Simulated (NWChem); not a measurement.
```csv
,SMILES,formula,geometry optimised at
A,F[SiH3],SiH3F,PBE0/def2-SVP
B,c1c[nH]cn1,C3H4N2,PBE0/def2-SVP
C,c1[nH]ncc1,C3H4N2,PBE0/def2-SVP
D,[SiH3][SiH2][SiH3],Si3H8,PBE-D3(BJ)/def2-SVP
```

Task: Rank by dipole moment, lowest first, as NWChem gives it at Hartree-Fock/def2-TZVP.

Result: D (0.14 D), A (1.54 D), C (2.42 D), B (3.89 D)
